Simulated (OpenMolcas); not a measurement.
# C2H5BO (SMILES B1CCO1), step by step, part 2 of 3

OpenMolcas 26.06.

## 5. The energy along one coordinate at SC-NEVPT2(2,2)/ANO-R1 (sfX2C, RICD fitting, pt2 variant SC-NEVPT2) (run 4)

Contents of step4.inp:

```
* C2H5BO NEVPT2
>>> COPY $CurrDir/step2.RasOrb $Project.RasOrb
>>> ForEach K in (1, 2, 3, 4, 5, 6, 7, 8, 9)

&gateway
  coord=$CurrDir/point$K.xyz
  basis=ANO-R1
  group=NoSym
  ricd

&seward

&rasscf
  fileorb=$Project.RasOrb
  spin=1
  nactel=2 0 0
  inactive=14
  ras2=2
  orblisting=Nothing
  orbappear=Compact

&caspt2
  sc-nevpt2
  frozen=4
>>> EndDo
```

On the command line:

```bash
$ export MOLCAS_MEM=1860
$ pymolcas step4.inp > step4.log
```

The log of the run:

```text
--- Start Module: gateway ---

                                              &GATEWAY

                       available to each process: 1.9 GB of memory, 1 thread

++    Symmetry information:
      ---------------------

                    Character Table for C1

                             E
                    a        1  x, y, xy, Rz, z, xz, Ry, yz, Rx, I
--

++    Basis set information:
      ----------------------

      Basis set label: B.ANO-R...3S2P1D.

      Electronic valence basis set:
      ------------------
      Associated Effective Charge   5.000000 au
      Associated Actual Charge      5.000000 au
      Nuclear Model: Finite nucleus - Gaussian distribution
        Gaussian exponent, Xi/bohr**(-2):  7.11787E+08

      Shell  nPrim  nBasis  Cartesian Spherical Contaminant
         s      12       3        X
         p       7       2        X
         d       3       1                 X

      Basis set label: C.ANO-R...3S2P1D.

      Electronic valence basis set:
      ------------------
      Associated Effective Charge   6.000000 au
      Associated Actual Charge      6.000000 au
      Nuclear Model: Finite nucleus - Gaussian distribution
        Gaussian exponent, Xi/bohr**(-2):  6.80775E+08

      Shell  nPrim  nBasis  Cartesian Spherical Contaminant
         s      12       3        X
         p       7       2        X
         d       3       1                 X

      Basis set label: O.ANO-R...3S2P1D.

      Electronic valence basis set:
      ------------------
      Associated Effective Charge   8.000000 au
      Associated Actual Charge      8.000000 au
      Nuclear Model: Finite nucleus - Gaussian distribution
        Gaussian exponent, Xi/bohr**(-2):  5.86314E+08

      Shell  nPrim  nBasis  Cartesian Spherical Contaminant
         s      13       3        X
         p       8       2        X
         d       4       1                 X

      Basis set label: H.ANO-R...2S1P.

      Electronic valence basis set:
      ------------------
      Associated Effective Charge   1.000000 au
      Associated Actual Charge      1.000000 au
      Nuclear Model: Finite nucleus - Gaussian distribution
        Gaussian exponent, Xi/bohr**(-2):  2.12482E+09

      Shell  nPrim  nBasis  Cartesian Spherical Contaminant
         s       7       2        X
         p       4       1        X
--

++    Molecular structure info:
      -------------------------

                    ************************************************
                    **** Cartesian Coordinates / bohr, angstrom ****
                    ************************************************

     Center  Label                x              y              z                     x              y              z
        1      B1              -0.811543       0.732301      -1.929698             -0.429450       0.387517      -1.021152
        2      C2               0.905462       1.328132       0.438129              0.479150       0.702817       0.231848
        3      C3              -0.237066      -1.197676       1.282270             -0.125450      -0.633783       0.678548
[... 5 lines of this table left out ...]
        9      H9               1.084230      -2.769739       1.478423              0.573750      -1.465683       0.782348

                    ***************************************
                    *    InterNuclear Distances / bohr    *
                    ***************************************

               1 B1            2 C2            3 C3            4 O4            5 H5            6 H6
    1 B1       0.000000
    2 C2       2.984916        0.000000
    3 C3       3.790986        2.897870        0.000000
    4 O4       2.578206        4.122653        2.749479        0.000000
[... 4 lines of this table left out ...]
    9 H9       5.241520        4.231633        2.062931        3.961975        7.384806        5.601064

               7 H7            8 H8            9 H9
    7 H7       0.000000
    8 H8       5.769456        0.000000
    9 H9       4.687104        3.374234        0.000000

                    *******************************************
                    *    InterNuclear Distances / angstrom    *
                    *******************************************

               1 B1            2 C2            3 C3            4 O4            5 H5            6 H6
    1 B1       0.000000
    2 C2       1.579550        0.000000
    3 C3       2.006103        1.533487        0.000000
    4 O4       1.364328        2.181614        1.454961        0.000000
[... 4 lines of this table left out ...]
    9 H9       2.773693        2.239284        1.091656        2.096587        3.907871        2.963955

               7 H7            8 H8            9 H9
    7 H7       0.000000
    8 H8       3.053064        0.000000
    9 H9       2.480309        1.785568        0.000000

[... 158 lines left out ...]
                                         RASSCF iterations: Energy and convergence statistics
[... 22 lines left out ...]
      conf/sym  11     Coeff  Weight
[... 24 lines left out ...]
      Final state energy(ies):
[... 84 lines left out ...]
      Spin density orbitals for root   1 are written to the SPDORB.1 file
[... 93 lines left out ...]
      Reference energy:        -178.3464321579
[... 16 lines left out ...]
      Total energy:            -178.8844290337
[... 315 lines left out ...]
      Convergence after 10 iterations
[... 16 lines left out ...]
      Natural orbitals and occupation numbers for root  1
[... 23 lines left out ...]
::    RASSCF root number  1 Total energy:   -178.35749489
[... 93 lines left out ...]
 ###    WARNING: User changed nr of frozen orbitals.                         ###
[... 84 lines left out ...]
      Total energy:            -178.8950652705
[... 15 lines left out ...]
      Reference weight:           0.85318
[... 321 lines left out ...]
      Note: transformation to natural orbitals
[... 12 lines left out ...]
      *                                                    Final results                                                     *
[... 20 lines left out ...]
      Von Neumann Entropy (Root   1) =  0.09308
[... 138 lines left out ...]
      Imaginary shift                            0.00
[... 40 lines left out ...]
      Reference weight:           0.85261
[... 27 lines left out ...]
::    SC-NEVPT2 Root  1     Total energy:   -178.89007597
[... 310 lines left out ...]
      printout of CI-coefficients larger than  0.05 for root  1
[... 12 lines left out ...]
++    Final optimization conditions:
[... 46 lines left out ...]
      Dipole Moment (debye):
[... 127 lines left out ...]
 Compute H0 matrices for state    1
[... 29 lines left out ...]
  FINAL SC-NEVPT2 RESULT:
[... 241 lines left out ...]
      Nuclear repulsion energy =  110.13393984
[... 90 lines left out ...]
      energy=    -178.298951
[... 15 lines left out ...]
      RASSCF energy for state  1                   -178.29895127
[... 93 lines left out ...]
      Natural orbitals for root   1 are written to the RASORB.1 file
[... 92 lines left out ...]
  FINAL PC-NEVPT2 RESULT:
[... 15 lines left out ...]
      Reference energy:        -178.2989512728
[... 305 lines left out ...]
                                         RASSCF iterations: Energy and convergence statistics
[... 22 lines left out ...]
      conf/sym  11     Coeff  Weight
[... 24 lines left out ...]
      Final state energy(ies):
[... 84 lines left out ...]
      Spin density orbitals for root   1 are written to the SPDORB.1 file
[... 93 lines left out ...]
      Reference energy:        -178.2601972299
[... 16 lines left out ...]
      Total energy:            -178.7921935321
[... 312 lines left out ...]
      Convergence after 11 iterations
[... 16 lines left out ...]
      Natural orbitals and occupation numbers for root  1
[... 23 lines left out ...]
::    RASSCF root number  1 Total energy:   -178.22726881
[... 93 lines left out ...]
 ###    WARNING: User changed nr of frozen orbitals.                         ###
[... 84 lines left out ...]
      Total energy:            -178.7567560192
[... 15 lines left out ...]
      Reference weight:           0.85174
[... 318 lines left out ...]
      Note: transformation to natural orbitals
[... 12 lines left out ...]
      *                                                    Final results                                                     *
[... 20 lines left out ...]
      Von Neumann Entropy (Root   1) =  0.82195
[... 138 lines left out ...]
      Imaginary shift                            0.00
[... 40 lines left out ...]
      Reference weight:           0.85231
[... 27 lines left out ...]
::    SC-NEVPT2 Root  1     Total energy:   -178.73133072
[... 307 lines left out ...]
      printout of CI-coefficients larger than  0.05 for root  1
[... 12 lines left out ...]
++    Final optimization conditions:
[... 46 lines left out ...]
      Dipole Moment (debye):
[... 11 lines left out ...]
      LoProp population analysis for root number:  1
      -----------------------------------------------

++    LoProp analysis:
      ----------------

++    Static properties:
      ------------------

      LoProp Charges per center

                   B1       C2       C3       O4       H5       H6       H7       H8       H9
      Nuclear      5.0000   6.0000   6.0000   8.0000   1.0000   1.0000   1.0000   1.0000   1.0000
      Electronic  -4.8859  -6.3490  -6.2626  -8.3445  -0.8896  -1.0160  -0.7534  -0.7446  -0.7544

      Total        0.1141  -0.3490  -0.2626  -0.3445   0.1104  -0.0160   0.2466   0.2554   0.2456
--

      Natural Bond Order analysis for root number:  1

++    Natural Bond Order analysis
      ---------------------------
      Based on LoProp computed density
      -------------------------------------------------------------------------------------
      Atom A       Atom B       Bond Order | Atom A       Atom B       Bond Order
        B1           H5             0.810  |   C3           H8             0.791
        C3           H9             0.780  |
      -------------------------------------------------------------------------------------
      NBO located      4.763 electrons involved in    3 bonds.
      NBO located      0.986 non-bonded electrons on atom B1
      NBO located      0.998 non-bonded electrons on atom C2
      NBO located      0.985 non-bonded electrons on atom C3
      NBO located      0.999 non-bonded electrons on atom O4
      The remaining    9.019 electrons are to be considered as diffuse
--

--

      Average orbitals are written to the RASORB file
      Natural orbitals for root   1 are written to the RASORB.1 file
      Spin density orbitals for root   1 are written to the SPDORB.1 file

--- Stop Module: rasscf /rc=_RC_ALL_IS_WELL_ ---
--- Module rasscf spent 2 seconds ---

--- Start Module: caspt2 ---

                                              &CASPT2

                       available to each process: 1.9 GB of memory, 1 thread

 ###############################################################################
 ###    WARNING: User changed nr of frozen orbitals.                         ###
 ###############################################################################

++    Wave function specifications:
      -----------------------------

      Number of closed shell electrons          20
      Number of electrons in active shells       2
      Max number of holes in RAS1 space          0
      Max number of electrons in RAS3 space      0
      Number of inactive orbitals               10
      Number of active orbitals                  2
      Number of secondary orbitals              65
      Spin quantum number                      0.0
      State symmetry                             1
      Number of CSFs                             3
      Number of CASSCF root(s) available         1
      NEVPT2 state passed to geometry opt.       1
      A file JOBMIX will be created
      This is a CASSCF or RASSCF reference function
--

++    Orbital specifications:
      -----------------------

      Symmetry species                           1
                                                 a
      Frozen orbitals                            4
      Inactive orbitals                         10
      Active orbitals                            2
      Secondary orbitals                        65
      Deleted orbitals                           0
      Number of basis functions                 81
--

++    NEVPT2 specifications:
      ----------------------

      Type of calculation                        SS-NEVPT2
      Internal contraction for energies          partially and strongly contracted
                                                 (PC-NEVPT2 and SC-NEVPT2)
      Denominator threshold for SC-NEVPT2        1.00E-09
      Fock operator                              state-specific
      0th-order Hamiltonian                      DYALL
      IPEA shift                                 0.00
      Real shift                                 0.00
      Imaginary shift                            0.00
      The input orbitals will be transformed to quasi-canonical
--

--------------------------------------------------------------------------------
 Estimated memory requirements:
  POLY3 :                   250070
  RHS:                      509666
  SIGMA :                   485950
  PRPCTL:                        0
 Available workspace:    232485612

++ NEVPT2 computation for group   1

********************************************************************************
 Multi-State initialization phase begins for group   1
--------------------------------------------------------------------------------
********************************************************************************
 Compute H0 matrices for state    1
--------------------------------------------------------------------------------
--------------------------------------------------------------------------------
 H0 matrices have been computed.

********************************************************************************
  NEVPT2 EQUATION SOLUTION
--------------------------------------------------------------------------------

  Total nr of NEVPT2 parameters:
   Before reduction:      323600
   After  reduction:      314025

 Variance of |WF0>:       1.8998576738
-----------------------------------------------------------------------------------------------------------------------------

  FINAL PC-NEVPT2 RESULT:

      Reference energy:        -178.1942271575
      E2 (Non-variational):      -0.5252507383
      E2 (Variational):          -0.5252507383
      Total energy:            -178.7194778958
      Residual norm:              0.0000000000
      Reference weight:           0.85292

      Contributions to the PC-NEVPT2 correlation energy
      Active & Virtual Only:         -0.0001777204
      One Inactive Excited:          -0.0426227545
      Two Inactive Excited:          -0.4824502634

  FINAL SC-NEVPT2 RESULT:

      Reference energy:        -178.1942271575
      E2 (Non-variational):      -0.5252104722
      E2 (Variational):          -0.5252104722
      Total energy:            -178.7194376297
      Residual norm:              0.0000000000
      Reference weight:           0.85300

      Contributions to the SC-NEVPT2 correlation energy
      Active & Virtual only:         -0.0001777317
      One Inactive Excited:          -0.0425843274
      Two Inactive Excited:          -0.4824484131

   (Skip denominator check etc. with SC-NEVPT2 wavefunction)

   (Skipping property calculation,
    use PROP keyword to activate)
--

  Total SC-NEVPT2 energies:
::    SC-NEVPT2 Root  1     Total energy:   -178.71943763

  A NEW JOBIPH FILE NAMED 'JOBMIX' IS PREPARED.
********************************************************************************
--- Stop Module: caspt2 /rc=_RC_ALL_IS_WELL_ ---

>>> END FOREACH

.##################.
.# Happy landing! #.
.##################.

    Timing: Wall=47.44 User=41.99 System=5.34
```

Run time: 48 s. Hardware: 1 thread of Arm Neoverse V1, shared host; peak memory 0.088 GiB.

The scan, from its lowest point:

```tsv
H6–C2 (Å)	energy (kJ/mol)
0.982	27.8
1.091	0.0
1.200	13.0
1.363	68.2
1.581	162.1
1.854	270.0
2.181	363.2
2.617	429.8
3.272	461.0
```

[end of part 2 of 3]
